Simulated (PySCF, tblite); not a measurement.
# C3H8BrPSi: geometry, infrared bands and NMR shifts

Aim: predict the infrared bands and NMR shifts of C3H8BrPSi (`P[Si@H]1C[C@@H](Br)C1`).

Programs: tblite 0.8.0 and PySCF 2.14.0, with density-fitted response routines of our own. Each step states its level of theory. These are calculated values for one molecule in the gas phase, unless marked as measured. Atoms are numbered from 0 throughout.

## Step 1: Starting geometry

14 atoms, charge 0, multiplicity 1; geometry from: force field or distance geometry start.

Bonds of the start (Å): P0–Si1 2.18, Si1–C2 1.86, C2–C3 1.54, C3–Br4 1.91, C3–C5 1.52, C5–Si1 1.87, P0–H6 1.45, P0–H7 1.44, Si1–H8 1.45, C2–H9 1.10, C2–H10 1.10, C3–H11 1.10, C5–H12 1.10, C5–H13 1.11.

## Step 2: Relaxing the molecule with GFN2-xTB

What the job is given:

```
{"job": {"kind": "relax", "xc": "GFN2-xTB", "basis": "xTB"}, "charge": 0, "multiplicity": 1}
P      2.510300    -0.127000     0.984600
Si     0.845100     0.101200    -0.408200
C     -0.541900    -1.126500    -0.272800
C     -1.429700     0.022200    -0.795900
Br    -3.310800    -0.199100    -0.562600
C     -0.722600     0.878100     0.244800
H      3.469000     0.953000     0.869600
H      2.156900    -0.437700     2.346100
H      1.203800     0.491900    -1.755600
H     -0.511000    -1.960400    -0.986000
H     -0.816800    -1.453400     0.742800
H     -1.083700     0.308500    -1.801200
H     -0.818800     1.964100     0.076800
H     -0.950700     0.584700     1.295300
```

Run with:

```
$ OMP_NUM_THREADS=1 python probes_run.py task.json out
```

One launch serves the whole session: the jobs run in the order shown.

What it wrote:

```text
step      E/eV     max force
  0    -509.69891    3.345
  1    -510.16848    2.040
  2    -510.63095    1.887
  3    -511.01607    1.561
  4    -511.20052    1.012
  5    -511.27747    0.616
  6    -511.33837    0.601
  7    -511.36552    0.556
  8    -511.39491    0.330
  9    -511.40736    0.404
 10    -511.42152    0.361
 11    -511.43986    0.414
 12    -511.46297    0.471
 13    -511.48515    0.400
 14    -511.50331    0.414
 15    -511.51572    0.336
 16    -511.52631    0.274
 17    -511.53721    0.234
 18    -511.54589    0.243
 19    -511.55252    0.212
 20    -511.55820    0.176
 21    -511.56453    0.172
 22    -511.57160    0.217
 23    -511.57839    0.247
 24    -511.58432    0.227
 25    -511.58987    0.169
 26    -511.59509    0.186
 27    -511.59961    0.169
 28    -511.60284    0.134
 29    -511.60498    0.137
 30    -511.60703    0.126
 31    -511.60955    0.129
 32    -511.61242    0.150
 33    -511.61513    0.142
 34    -511.61738    0.113
 35    -511.61944    0.110
 36    -511.62177    0.134
 37    -511.62474    0.174
 38    -511.62789    0.169
 39    -511.63042    0.130
 40    -511.63239    0.117
 41    -511.63436    0.126
 42    -511.63644    0.135
 43    -511.63886    0.142
 44    -511.64023    0.102
 45    -511.64139    0.076
 46    -511.64231    0.075
 47    -511.64324    0.076
 48    -511.64417    0.067
 49    -511.64501    0.081
 50    -511.64555    0.065
 51    -511.64590    0.068
 52    -511.64626    0.061
 53    -511.64665    0.056
 54    -511.64695    0.052
 55    -511.64711    0.027
 56    -511.64717    0.019
 57    -511.64722    0.016
 58    -511.64727    0.022
 59    -511.64731    0.017
 60    -511.64735    0.016
 61    -511.64738    0.013
 62    -511.64740    0.012
 63    -511.64742    0.008
```

Relaxation path: (not every step is listed)

```csv
step,energy from step 0 (eV),largest force (eV/Å)
0,0.0000,3.3448
1,-0.4696,2.0402
2,-0.9320,1.8868
3,-1.3172,1.5607
4,-1.5016,1.0119
5,-1.5786,0.6164
6,-1.6395,0.6007
7,-1.6666,0.5561
8,-1.6960,0.3299
13,-1.7862,0.3996
18,-1.8470,0.2431
23,-1.8795,0.2467
28,-1.9039,0.1341
33,-1.9162,0.1420
38,-1.9290,0.1688
43,-1.9400,0.1418
48,-1.9453,0.0673
53,-1.9477,0.0558
58,-1.9484,0.0222
59,-1.9484,0.0175
60,-1.9484,0.0162
61,-1.9485,0.0128
62,-1.9485,0.0124
63,-1.9485,0.0079
```

Close pairs (by a distance rule), those that changed most:

```csv
bond,before (Å),after (Å),change (Å)
C3–Br4,1.908,1.975,+0.066
P0–H6,1.449,1.383,-0.065
Si1–C2,1.857,1.919,+0.062
Si1–C5,1.868,1.927,+0.059
P0–Si1,2.183,2.240,+0.057
P0–H7,1.441,1.385,-0.055
C5–H13,1.114,1.089,-0.025
Si1–H8,1.448,1.468,+0.020
```

The end geometry stands in the next job.

## Step 3: Infrared spectrum with GFN2-xTB

What the job is given:

```
{"job": {"kind": "ir", "xc": "GFN2-xTB", "basis": "xTB"}, "charge": 0, "multiplicity": 1}
P      2.501466    -0.472813     1.219549
Si     0.981295     0.068625    -0.333453
C     -0.446656    -1.189651    -0.577404
C     -1.439144    -0.033559    -0.584033
Br    -3.143104    -0.420043     0.336325
C     -0.614556     1.067344     0.075573
H      3.183631     0.725257     1.107172
H      1.761121    -0.019146     2.298883
H      1.603630     0.501735    -1.590474
H     -0.488133    -1.815508    -1.464679
H     -0.584573    -1.834453     0.289615
H     -1.727425     0.238085    -1.598207
H     -0.775487     2.056442    -0.346214
H     -0.812742     1.127212     1.145181
```

What it wrote:

```text
mode    cm-1     km/mol
  1      31.4     13.37
  2      42.2      2.01
  3     118.2      3.52
  4     158.4      5.43
  5     238.6      0.19
  6     240.8      0.71
  7     409.8      5.46
  8     483.9     14.42
  9     524.0     46.70
 10     571.1     60.44
 11     623.0    108.82
 12     662.8     24.60
 13     692.2     22.69
 14     710.6     50.26
 15     715.4     72.31
 16     781.8     73.25
 17     801.8    171.34
 18     969.1      4.56
 19    1008.0      0.03
 20    1078.8      8.57
 21    1130.8     11.82
 22    1133.7      8.39
 23    1178.3      2.08
 24    1188.7     28.05
 25    1240.6     81.68
 26    1261.6      3.67
 27    1458.5      8.34
 28    1466.2      3.64
 29    2211.5    248.73
 30    2301.2    101.49
 31    2382.1    136.16
 32    2981.6      2.84
 33    2993.6      3.76
 34    2998.8     42.83
 35    3015.1     13.91
 36    3022.9     16.08
```

The strongest bands and the atoms that carry them (share of the mass-weighted mode):

```csv
cm⁻¹,km/mol,atoms
623,108.8,"Si1 29 %, C3 20 %, H7 18 %"
715,72.3,"H7 43 %, Si1 16 %, C2 13 %"
782,73.2,"C2 22 %, Si1 20 %, C5 17 %, H10 11 %"
802,171.3,"H9 21 %, H12 20 %, C2 14 %, C5 13 %"
1241,81.7,"H11 65 %, C3 11 %"
2212,248.7,H8 96 %
2301,101.5,"H7 57 %, H6 40 %"
2382,136.2,"H6 57 %, H7 40 %"
```

## Step 4: Shielding tensors: PBE0/pcSseg-1

Settings changed since step 3:

```diff
@@ -1,2 +1,2 @@
-{"job": {"kind": "ir", "xc": "GFN2-xTB", "basis": "xTB"}, "charge": 0, "multiplicity": 1}
+{"job": {"kind": "nmr", "xc": "PBE0", "basis": "pcSseg-1"}, "charge": 0, "multiplicity": 1}
 P      2.501466    -0.472813     1.219549
```

Level: GIAO PBE0/pcSseg-1 NMR shielding, non-relativistic, gas phase.

What it wrote:

```text
coarse grid: 55472 points
cycle   1  E = -3323.0708022915  dE = -6.910e-01  |g| = 7.586e-01  |ddm| = 3.451e+00
cycle   2  E = -3323.0638403167  dE =  6.962e-03  |g| = 5.226e-01  |ddm| = 7.603e-01
cycle   3  E = -3323.1084178396  dE = -4.458e-02  |g| = 1.735e-01  |ddm| = 5.504e-01
cycle   4  E = -3323.1158399257  dE = -7.422e-03  |g| = 3.835e-02  |ddm| = 1.938e-01
cycle   5  E = -3323.1161734586  dE = -3.335e-04  |g| = 1.459e-02  |ddm| = 5.400e-02
cycle   6  E = -3323.1162239661  dE = -5.051e-05  |g| = 1.882e-03  |ddm| = 1.394e-02
cycle   7  E = -3323.1162246113  dE = -6.452e-07  |g| = 5.970e-04  |ddm| = 2.829e-03
final grid: 113528 points
cycle   8  E = -3323.1161914830  dE = -5.949e-08  |g| = 7.073e-04  |ddm| = 3.677e-03
cycle   9  E = -3323.1161914195  dE =  6.347e-08  |g| = 8.931e-04  |ddm| = 1.843e-03
cycle  10  E = -3323.1161916113  dE = -1.918e-07  |g| = 1.047e-04  |ddm| = 9.676e-04
cycle  11  E = -3323.1161916143  dE = -3.032e-09  |g| = 1.233e-05  |ddm| = 1.374e-04
cycle  12  E = -3323.1161916144  dE = -4.502e-11  |g| = 5.344e-06  |ddm| = 2.228e-05
converged SCF energy = -3323.1161916144

GIAO shielding tensors (ppm)
atom      isotropic    diamagn.    paramagn.     s11        s22        s33       span
  0 P      604.944     966.484    -361.539    540.158    624.283    650.393    110.235
  1 Si     375.764     879.421    -503.657    310.440    391.768    425.085    114.645
  2 C      151.951     252.753    -100.801    120.693    142.616    192.544     71.851
  3 C      129.441     249.504    -120.064     91.701    129.580    167.042     75.341
  4 Br    1908.247    3122.061   -1213.814   1240.180   1529.376   2955.185   1715.006
  5 C      147.204     252.839    -105.635    115.975    140.512    185.126     69.151
  6 H       30.361      29.189       1.172     25.195     26.864     39.025     13.830
  7 H       30.270      30.193       0.076     24.716     28.534     37.558     12.842
  8 H       26.889      28.958      -2.069     23.292     25.570     31.805      8.513
  9 H       29.259      30.421      -1.162     25.344     27.230     35.201      9.857
 10 H       29.549      30.943      -1.393     25.458     30.562     32.628      7.170
 11 H       27.115      30.656      -3.541     22.046     27.365     31.932      9.886
 12 H       29.168      30.825      -1.657     25.388     27.328     34.790      9.402
 13 H       29.568      31.163      -1.595     25.607     30.533     32.564      6.957
```

Wall time 62 s (1 thread of Arm Neoverse N1, shared host); peak memory 0.97 GiB.

The references, computed at this level on geometries of the same kind, shield at (ppm): 1H TMS 31.72, 13C TMS 186.9, 29Si TMS 349.2, 31P H3PO4 318.4, 79Br HBr 2622. Their shielding less the atom's gives the shift. The references are single molecules in the gas phase, so shifts against H2O, NH3, PH3, H3PO4 or CFCl3 are not on the usual liquid scales and can be off by tens of ppm. Atoms listed in one row are averaged.

```csv
atoms,environment,σ (ppm),δ (ppm),δ scaled to CDCl3
C3,sp3 CH bonded to Br,129.4,57.5,39.3
"C2, C5",sp3 CH2 bonded to Si,149.6,37.3,34.5
H8,"hydrogen on a silicon bonded to 2 C, P, in a 4-membered ring",26.89,4.83,–
H11,hydrogen on an sp3 CH bonded to Br,27.11,4.60,4.44
"H9, H12",hydrogen on an sp3 CH2 bonded to Si,29.21,2.50,2.47
"H10, H13",hydrogen on an sp3 CH2 bonded to Si,29.56,2.16,2.14
"H6, H7",hydrogen on a phosphorus bonded to Si,30.32,1.40,–
P0,"phosphorus bonded to Si, 2 H",604.9,-286.6,–
Si1,"silicon bonded to 2 C, P, H, in a 4-membered ring",375.8,-26.6,–
Br4,bromine bonded to C,1908,714,–
```

The scaled column applies a straight-line fit of computed shieldings to shifts measured in CDCl3, with any fitted terms for Cl, Br or S neighbours (root-mean-square error 0.16 ppm for H, 1.9 ppm for C).

Charges from the same density, by scheme (e):

```csv
atoms,Mulliken,IAO,Hirshfeld,ESP fit
P0,-0.20,-0.08,-0.01,-0.36
Si1,0.56,0.69,0.32,0.54
"C2, C5",-0.41,-0.53,-0.17,-0.52
C3,-0.25,-0.12,0.00,0.04
Br4,-0.16,-0.11,-0.08,-0.17
```

Mayer bond orders: P0–Si1 1.02, Si1–C2 0.91, C2–C3 0.96, C3–Br4 0.98, C3–C5 0.96, C5–Si1 0.90.

Ring of atoms Si1, C2, C3, C5: NICS(0) -1.5, NICS(1) -1.7, NICS(1)zz 4.3 ppm (means of both faces).

The two faces differ (NICS(1)zz 0.8 and 7.7 ppm).

Orbitals, density, ELF and potential are computed afterwards from the orbital file.

Frontier orbitals at PBE0/pcSseg-1, with the share of their density that lies nearest to each atom:

```csv
orbital,energy (eV),lies on
HOMO,-7.46,Br4 42 %; P0 24 %; C5 13 %
LUMO,-0.48,Br4 27 %; C3 18 %; Si1 12 %
```

ELF in a plane through or near 5 of the atoms.

Values, 10 rows by 14 columns:
```
0.00 0.00 0.00 0.00 0.00 0.00 0.00 0.00 0.00 0.00 0.00 0.00 0.00 0.00
0.00 0.00 0.00 0.00 0.00 0.00 0.00 0.00 0.03 0.00 0.00 0.00 0.00 0.00
0.00 0.00 0.01 0.29 0.25 0.01 0.01 0.22 0.97 0.81 0.00 0.00 0.00 0.00
0.00 0.01 0.47 0.88 0.81 0.20 0.45 0.59 0.97 0.66 0.01 0.00 0.00 0.00
0.00 0.02 0.32 0.71 0.33 0.87 0.17 0.89 0.81 0.46 0.06 0.11 0.00 0.00
0.00 0.03 0.93 1.00 0.54 0.73 0.33 0.54 0.56 0.37 0.20 0.42 0.09 0.00
0.00 0.00 0.62 0.88 0.11 0.16 0.61 0.37 0.66 0.22 0.27 0.47 0.06 0.00
0.00 0.00 0.00 0.01 0.00 0.01 0.11 0.48 0.34 0.01 0.08 0.07 0.00 0.00
0.00 0.00 0.00 0.00 0.00 0.00 0.00 0.03 0.03 0.00 0.00 0.00 0.00 0.00
0.00 0.00 0.00 0.00 0.00 0.00 0.00 0.00 0.00 0.00 0.00 0.00 0.00 0.00
```
The map spans 12.0 Å across and 9.3 Å up, centred on the molecule. Atoms in the plane (x, y in Å): C2 (0.7, 1.2), C3 (1.5, -0.1), C5 (0.4, -1.1), H6 (-3.4, -0.3), H9 (1.2, 2.1).

log10 of the density (e/Å³) in the same plane.

Ten even steps from '0' (-4.0) to '9' (1.1):
```
0000000000000000000000000000
0000000000000000000000000000
0000000110000122221100000000
0000112222112234443210000000
0001233333323345654320000000
0012344554444567775421000000
0023455665555678876432100000
0123456777666789876543320000
0124567777777778877654332000
0124567777778777887655432100
0124578766667777898765543100
0123567665667788877665543100
0013455554556799776555442100
0001233333445777755444432000
0000122222345666654333321000
0000000001123444433221100000
0000000000012333322100000000
0000000000001122110000000000
0000000000000000000000000000
0000000000000000000000000000
```
The map spans 12.0 Å across and 9.3 Å up, centred on the molecule. Atoms in the plane (x, y in Å): C2 (0.7, 1.2), C3 (1.5, -0.1), C5 (0.4, -1.1), H6 (-3.4, -0.3), H9 (1.2, 2.1).

On the surface of density 0.002 e/bohr³ the electrostatic potential runs from -0.80 V near Br4 to 1.15 V near H6.

## Step 5: What came out

| quantity | value |
| --- | --- |
| strongest single infrared mode (GFN2-xTB) | 2212 cm⁻¹, 249 km/mol |
| zero-point energy (GFN2-xTB) | 61.2 kcal/mol |
| 13C shifts against TMS (PBE0/pcSseg-1, means over atoms taken as alike) | 57.5, 37.3 ppm |
| 1H shifts against TMS (PBE0/pcSseg-1, means over atoms taken as alike) | 4.83, 4.60, 2.50, 2.16, 1.40 ppm |
| 31P shifts against H3PO4 (PBE0/pcSseg-1) | -286.6 ppm |
| 29Si shifts against TMS (PBE0/pcSseg-1) | -26.6 ppm |
| 79Br shifts against HBr (PBE0/pcSseg-1) | 714 ppm |
| surface potential, least and greatest | -0.80 V and 1.15 V |

Over 63 steps the energy fell by 1.949 eV; of the close pairs, C3–Br4 changed most, 1.908 to 1.975 Å. All 36 modes are real, so the xTB geometry is a minimum. The strongest single mode, at 2212 cm⁻¹, moves mainly H8. Unscaled tight-binding wavenumbers are off by several per cent, some by more. Its intensities can rank the bands wrongly. C3 stands next to heavy halogen, whose spin-orbit shielding this run leaves out, so the computed shift lies too far downfield, most of all for carbon beside Br or I. At PBE0/pcSseg-1: The widest tensor belongs to Br4: span 1715 ppm, with a paramagnetic part of -1214 ppm. At PBE0/pcSseg-1, counted by nearest atom on the grid, the HOMO lies on Br4 42 %; P0 24 %, the LUMO on Br4 27 %; C3 18 %. Spin-orbit coupling is left out, which matters for shieldings and couplings at and beside the heavy atoms.
